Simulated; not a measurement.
# CH4BFOSi (SMILES O=CB[SiH2]F): BHLYP/def2-SVP

What is the vertical ionisation energy of CH4BFOSi at BHLYP/def2-SVP? 

Program for the calculation: unnamed code.

152 further runs of the same task are left out: 152 set aside as unsound or not needed.

### Step 1. The structure to begin with

The species is CH4BFOSi (9 atoms), meant as a singlet with charge 0. As SMILES, `O=CB[SiH2]F`. The coordinates come from a PBE0-D4/def2-TZVP relaxation. This is one conformer, not always the lowest.

Bond lengths: O1–C2 1.227 Å, C2–B3 1.522 Å, B3–Si4 2.001 Å, Si4–F5 1.610 Å, C2–H6 1.099 Å, B3–H7 1.195 Å, Si4–H8 1.489 Å, Si4–H9 1.486 Å. Some angles: O1–C2–B3 90.0°, C2–B3–Si4 120.9°, B3–Si4–F5 110.9°, O1–C2–H6 122.9°, B3–C2–H6 147.1°, C2–B3–H7 117.0°, Si4–B3–H7 122.0°, B3–Si4–H8 109.8°, B3–Si4–H9 112.6°, F5–Si4–H8 107.4°.

### Step 2. A single-point energy at BHLYP/def2-SVP

molecule.yaml reads:

```yaml
crystal:
  periodic: [false, false, false]
  atoms:
    - {symbol: O, position_ang: [-0.789500, 0.780400, 1.703800]}
    - {symbol: C, position_ang: [-0.128300, 1.442100, 0.910400]}
    - {symbol: B, position_ang: [0.628100, 0.188700, 0.495800]}
    - {symbol: Si, position_ang: [-0.077200, -1.007600, -0.945000]}
    - {symbol: F, position_ang: [-1.360800, -0.349200, -1.659700]}
    - {symbol: H, position_ang: [-0.262400, 2.525000, 0.778500]}
    - {symbol: H, position_ang: [1.608700, -0.084900, 1.121700]}
    - {symbol: H, position_ang: [0.964000, -1.202600, -1.991900]}
    - {symbol: H, position_ang: [-0.494200, -2.338100, -0.430900]}
basis:
  gaussian:
    orbitals: def2-SVP
output: {orbitals: {seedname: orbitals}}
accuracy: high
hamiltonian:
  xc: {name: BHLYP}
```

Run with:

```bash
dft run molecule.yaml --threads 1 --pin off --max-ram 3480MiB --events-out events.jsonl --progress --plain --runs-dir runs
```

Output:

```text
Warning: RAYON_NUM_THREADS=1 ignored (pool sized by the plan → 1); use --threads N
Functional definition: BHLYP
  name "BHLYP"
  parameter a = 0.5
  exchange = (1 - a)*b88_x + a*exact_x
  correlation = lyp_c
2118 factors; integrals over basis functions are off by at most 3.7e-9 eV
mean field evaluation 1: about -14405.8394 eV, gradient 3.9e1 eV
mean field evaluation 2: about -14403.4814 eV, gradient 5.5e1 eV
mean field evaluation 4: about -14408.6863 eV, gradient 2.7e0 eV
mean field evaluation 8: about -14409.1400 eV, gradient 3.8e-1 eV
mean field evaluation 16: about -14409.1403 eV, gradient 1.3e-4 eV
mean field -14409.14028239 eV, -529.5261385118 hartree, gradient 4.9e-8 eV, S^2 0.000000; 0 other end points of the search recorded, 0 dependent functions left out
reference -14409.14031032 eV, -529.5261395380 hartree; 23, 23 occupied and 71, 71 virtual orbitals, 2118 factors
Total energy: -14409.14031032 eV, -529.5261395380 hartree
```

It took 9.9 s on 1 thread of Arm Neoverse V2, shared host; peak memory 0.32 GiB.

### Step 3. The doublet cation at the same level

molecule.yaml, as its differences from that of step 2:

```diff
@@ -13,7 +13,7 @@
 basis:
-  gaussian:
-    orbitals: def2-SVP
+  gaussian: {orbitals: def2-SVP}
+total_charge: 1
+magnetization: {spin_polarized: true, initial_magnetization: 1}
+hamiltonian: {xc: {name: BHLYP}}
+accuracy: high
 output: {orbitals: {seedname: orbitals}}
-accuracy: high
-hamiltonian:
-  xc: {name: BHLYP}
```

Run with:

```bash
dft run molecule.yaml --threads 1 --pin off --max-ram 3480MiB --events-out events.jsonl --progress --plain --runs-dir runs
```

Output:

```text
Warning: RAYON_NUM_THREADS=1 ignored (pool sized by the plan → 1); use --threads N
[... 5 set-up lines as earlier in the session ...]
2117 factors; integrals over basis functions are off by at most 3.7e-9 eV
mean field evaluation 1: about -14389.8439 eV, gradient 4.8e1 eV
mean field evaluation 2: about -14368.7464 eV, gradient 8.6e1 eV
mean field evaluation 4: about -14398.3425 eV, gradient 6.0e0 eV
mean field evaluation 8: about -14398.5980 eV, gradient 7.2e-1 eV
mean field evaluation 16: about -14398.7301 eV, gradient 7.4e-1 eV
mean field evaluation 32: about -14398.6238 eV, gradient 8.0e-1 eV
mean field -14398.73560791 eV, -529.1437737771 hartree, gradient 3.4e-8 eV, S^2 0.775202; 2 other end points of the search recorded, 0 dependent functions left out
reference -14398.73563564 eV, -529.1437747964 hartree; 23, 22 occupied and 71, 72 virtual orbitals, 2117 factors
Total energy: -14398.73563564 eV, -529.1437747964 hartree
```

It took 25 s on 1 thread of Arm Neoverse V2, shared host; peak memory 0.46 GiB.

### Step 4. Results

At BHLYP/def2-SVP:

| quantity | value |
| --- | --- |
| singlet CH4BFOSi: total energy | -529.52614 Eh |
| singlet CH4BFOSi: HOMO energy | -9.43 eV |
| singlet CH4BFOSi: LUMO energy | -0.45 eV |
| singlet CH4BFOSi: HOMO–LUMO gap | 8.98 eV |
| doublet cation: total energy | -529.14377 Eh |
| doublet cation: HOMO energy (highest over α and β) | -15.48 eV |
| doublet cation: LUMO energy (lowest over α and β) | -11.33 eV |
| doublet cation: ⟨S²⟩ | 0.775 |
| vertical ionisation energy (to the doublet cation) | 10.405 eV |

**Reading.** Removing an electron at fixed nuclei costs 10.40 eV (1004 kJ/mol). The negative HOMO energy of the first species, 9.43 eV, lies 0.97 eV below that difference.
